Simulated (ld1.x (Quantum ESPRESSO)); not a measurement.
# Pseudopotential generation for Pd: PAW, PBEsol

Aim: build the potential from the settings below, then test how well it stands in for the atom: other configurations, scattering, ghost states and the plane-wave cutoff that it needs.

Program: ld1.x (Quantum ESPRESSO) 7.5. Reference atom: PBEsol, scalar-relativistic, spherical and spin-unpolarised. All values are calculated.

### Step 1. The atom and the settings

The settings as typed:

- element: palladium (Pd, Z = 46)
- type: PAW
- frozen core: [Ar] 3d10
- valence charge: 18
- reference configuration: 4s2 4p6 4d10 5s0
- partial waves: 4s (bound): rcut 1.25, rcutus 1.30 bohr; 5s (bound, empty): rcut 1.25, rcutus 1.30 bohr; 4p (bound): rcut 1.25, rcutus 1.70 bohr; 4p channel at -2.55 Ry: rcut 1.25, rcutus 1.70 bohr; 4d (bound): rcut 1.55, rcutus 1.65 bohr; 4d channel at 4.25 Ry: rcut 1.55, rcutus 1.65 bohr
- local potential: all-electron potential smoothed inside 1.20 bohr (lloc = -1)
- core correction: Bessel-smoothed model core, default radius (core density twice the valence density)
- augmentation charge: BESSEL, radius 1.30 bohr

An earlier all-electron run gives the scale for the radii.

All-electron outer shells of the reference configuration (PBEsol, scalar-relativistic, ld1.x):

```tsv
shell	level (eV)	outermost node (bohr)	outermost maximum (bohr)
3d	-325.50	–	0.28
4s	-85.25	0.45	0.85
4p	-51.14	0.46	0.91
4d	-4.05	0.45	1.10
5s	-3.30	1.15	2.67
5p	-0.23	1.32	4.47
```

### Step 2. The generation run

Contents of Pd.in:

```
 &input
   title='Pd', zed=46., rel=1, dft='PBESOL', iswitch=3,
   config='[Kr] 4d10 5s0',
   nld=3, rlderiv=1.85, eminld=-8.0, emaxld=5.0, deld=0.04
 /
 &inputp
   pseudotype=3, lpaw=.true., tm=.true., lloc=-1, rcloc=1.20,
   nlcc=.true., new_core_ps=.true.,
   which_augfun='BESSEL', rmatch_augfun=1.30,
   file_pseudopw='Pd.UPF', file_wfcaegen='ae.wfc', file_wfcncgen='nc.wfc', file_beta='beta', file_chi='chi', file_wfcusgen='us.wfc'
 /
6
4S  1  0   2.00   0.00  1.25  1.30  0.0
5S  2  0   0.00   0.00  1.25  1.30  0.0
4P  2  1   6.00   0.00  1.25  1.70  0.0
4P  2  1   0.00  -2.55  1.25  1.70  0.0
4D  3  2  10.00   0.00  1.55  1.65  0.0
4D  3  2   0.00   4.25  1.55  1.65  0.0
 &test
   configts(1)='4s2 4p6 4d10 5s0'
 /
```

Run with:

```console
$ ld1.x < Pd.in > Pd.out
```

Output in Pd.out (without the banner and most projector matrices):

```text
     Program LD1 v.7.5
     --------------------------- All-electron run ----------------------------

     Pd
     scalar relativistic calculation

     atomic number is 46.00
     dft =PBESOL   lsd =0 sic =0 latt =0  beta=0.20 tr2=1.0E-14
     Exchange-correlation= PBESOL
                           (   1   4  10   8   0   0   0)
     mesh =1235 r(mesh) =  99.12271 a.u. xmin = -7.00 dx = 0.01250
     1 Ry =  13.60569312 eV, c = 137.03599908

     n l     nl                  e(Ry)          e(Ha)          e(eV)
     1 0     1S 1( 2.00)     -1775.1810      -887.5905    -24152.5680
     2 0     2S 1( 2.00)      -259.1910      -129.5955     -3526.4728
     2 1     2P 1( 6.00)      -232.4207      -116.2103     -3162.2446
     3 0     3S 1( 2.00)       -46.7061       -23.3530      -635.4688
     3 1     3P 1( 6.00)       -37.9083       -18.9542      -515.7688
     4 0     4S 1( 2.00)        -6.2656        -3.1328       -85.2473
     4 1     4P 1( 6.00)        -3.7588        -1.8794       -51.1404
     3 2     3D 1(10.00)       -23.9237       -11.9619      -325.4986
     4 2     4D 1(10.00)        -0.2977        -0.1488        -4.0500
     5 0     5S 1( 0.00)        -0.2423        -0.1211        -3.2962

     final scf error:  8.7E-15 reached in  26 iterations

     Etot =  -10086.867267 Ry,   -5043.433634 Ha, -137238.820611 eV

     Ekin =   10461.850967 Ry,    5230.925484 Ha,  142340.733761 eV
     Encl =  -24380.167815 Ry,  -12190.083908 Ha, -331709.081578 eV
     Eh   =    4114.305882 Ry,    2057.152941 Ha,   55977.983248 eV
     Exc  =    -282.856302 Ry,    -141.428151 Ha,   -3848.456042 eV

     normalization and overlap integrals

     s(1S/1S) =  1.000000  <r> =   0.0319  <r2> =    0.0014  r(max) =   0.0207
     s(2S/2S) =  1.000000  <r> =   0.1384  <r2> =    0.0226  r(max) =   0.1175
     s(2P/2P) =  1.000000  <r> =   0.1207  <r2> =    0.0178  r(max) =   0.0938
     s(3S/3S) =  1.000000  <r> =   0.3796  <r2> =    0.1648  r(max) =   0.3401
     s(3P/3P) =  1.000000  <r> =   0.3789  <r2> =    0.1668  r(max) =   0.3358
     s(4S/4S) =  1.000000  <r> =   0.9467  <r2> =    1.0170  r(max) =   0.8469
     s(4P/4P) =  1.000000  <r> =   1.0444  <r2> =    1.2538  r(max) =   0.9129
     s(3D/3D) =  1.000000  <r> =   0.3578  <r2> =    0.1527  r(max) =   0.2819
     s(4D/4D) =  1.000000  <r> =   1.5889  <r2> =    3.2425  r(max) =   1.1012
     s(5S/5S) =  1.000000  <r> =   3.4145  <r2> =   13.7121  r(max) =   2.6748

     ------------------------ End of All-electron run ------------------------

     --------------------- Generating PAW atomic setup --------------------

      Generating local potential from pseudized AE potential:
      Matching radius rcloc =   1.2000

      Local pseudo, rcloc= 1.187 Estimated cut-off energy=    18.03 Ry

      Computing core charge for nlcc:

       r > 0.61 : true rho core
      Core charge pseudized with two Bessel functions
      Integrated core pseudo-charge :  17.07
      Wfc-us  4S rcutus= 1.312  Estimated cut-off energy=    30.63 Ry
      Wfc-us  5S rcutus= 1.312  Estimated cut-off energy=    57.01 Ry
      Wfc-us  4P rcutus= 1.684  Estimated cut-off energy=    30.09 Ry
      Wfc-us  4P rcutus= 1.684  Estimated cut-off energy=    45.92 Ry
      Wfc-us  4D rcutus= 1.643  Estimated cut-off energy=    42.59 Ry
      Wfc-us  4D rcutus= 1.643  Estimated cut-off energy=    76.90 Ry

     Required augmentation: BESSEL   radius:    1.300000
     Suggested rho cutoff for augmentation:  57.70 Ry

     Estimated PAW energy = -506.795450 Ryd

     The PAW screened D coefficients
    21.00051     5.43504     0.00000     0.00000     0.00000     0.00000
     5.43504     1.42366     0.00000     0.00000     0.00000     0.00000
     0.00000     0.00000     1.38256     1.64127     0.00000     0.00000
     0.00000     0.00000     1.64127     1.45186     0.00000     0.00000
     0.00000     0.00000     0.00000     0.00000     0.08719     0.77536
     0.00000     0.00000     0.00000     0.00000     0.77536    -0.20204

     The PAW descreened D coefficients (US)
     6.33024     1.55430     0.00000     0.00000     0.00000     0.00000
     1.55430     0.37005     0.00000     0.00000     0.00000     0.00000
     0.00000     0.00000     4.91914     2.12892     0.00000     0.00000
     0.00000     0.00000     2.12892     0.62465     0.00000     0.00000
     0.00000     0.00000     0.00000     0.00000     2.49459    -0.34772
     0.00000     0.00000     0.00000     0.00000    -0.34772    -5.38491

     ------------------- End of pseudopotential generation -------------------

     [... the all-electron block is printed once more ...]


     Computing logarithmic derivative in   1.84989
     Computing logarithmic derivative in   1.84989
     Computing the partial wave expansion
     R is outside the sphere for l=    0 j= 0.00
     R is outside the sphere for l=    0 j= 0.00
     R is outside the sphere for l=    1 j= 0.00
     R is outside the sphere for l=    1 j= 0.00
     R is outside the sphere for l=    2 j= 0.00
     R is outside the sphere for l=    2 j= 0.00

     ---------------------- Testing the pseudopotential ----------------------

     Pd
     scalar relativistic calculation

     atomic number is 46.00   valence charge is 18.00
     dft = SLA  PW   PSX  PSC   lsd =0 sic =0 latt =0  beta=0.20 tr2=1.0E-14
     mesh =1235 r(mesh) =  99.12271 xmin = -7.00 dx = 0.01250

     n l     nl             e AE (Ry)        e PS (Ry)    De AE-PS (Ry)
     1 0     4S   1( 2.00)       -6.26556       -6.26558        0.00002
     2 1     4P   1( 6.00)       -3.75875       -3.75875       -0.00000
     3 2     4D   1(10.00)       -0.29767       -0.29767        0.00000
     2 0     5S   1( 0.00)       -0.24226       -0.24226       -0.00000

     eps = 2.7E-15  iter =  9

     Etot =  -10086.867267 Ry,   -5043.433634 Ha, -137238.820611 eV
     Etotps =  -506.795448 Ry,    -253.397724 Ha,   -6895.303335 eV

     Ekin =     345.619981 Ry,     172.809990 Ha,    4702.399395 eV
     Encl =    -795.706833 Ry,    -397.853417 Ha,  -10826.142990 eV
     Ehrt =     226.147731 Ry,     113.073865 Ha,    3076.896628 eV
     Ecxc =    -282.856326 Ry,    -141.428163 Ha,   -3848.456368 eV
     (Ecc =     -77.835642 Ry,     -38.917821 Ha,   -1059.007860 eV)

     ---------------------- End of pseudopotential test ----------------------
```

It took 2.1 s on 1 thread of Neoverse-V1, shared host. This counts the later configuration tests of the new file too.

All-electron and pseudo partial waves u(r) = r·R(r), from the program's wave files:

```tsv
r (bohr)	4s AE	4s PS
0.085	0.4253	0.3112
0.170	-0.0844	0.6065
0.255	-0.6240	0.8716
0.340	-0.5675	1.0943
0.425	-0.1547	1.2661
0.510	0.3317	1.3825
0.595	0.7379	1.4428
0.680	1.0125	1.4507
0.765	1.1586	1.4130
0.850	1.2009	1.3387
0.935	1.1699	1.2385
1.020	1.0927	1.1227
1.105	0.9905	1.0009
1.190	0.8784	0.8805
1.275	0.7661	0.7662
1.360	0.6597	0.6597
1.445	0.5625	0.5625
1.530	0.4758	0.4758
1.615	0.4000	0.4000
1.700	0.3345	0.3345
1.785	0.2786	0.2786
1.870	0.2312	0.2312
1.955	0.1913	0.1913
2.040	0.1579	0.1579
2.125	0.1301	0.1301
2.210	0.1070	0.1070
```

(Part 1 of 2 ends here.)
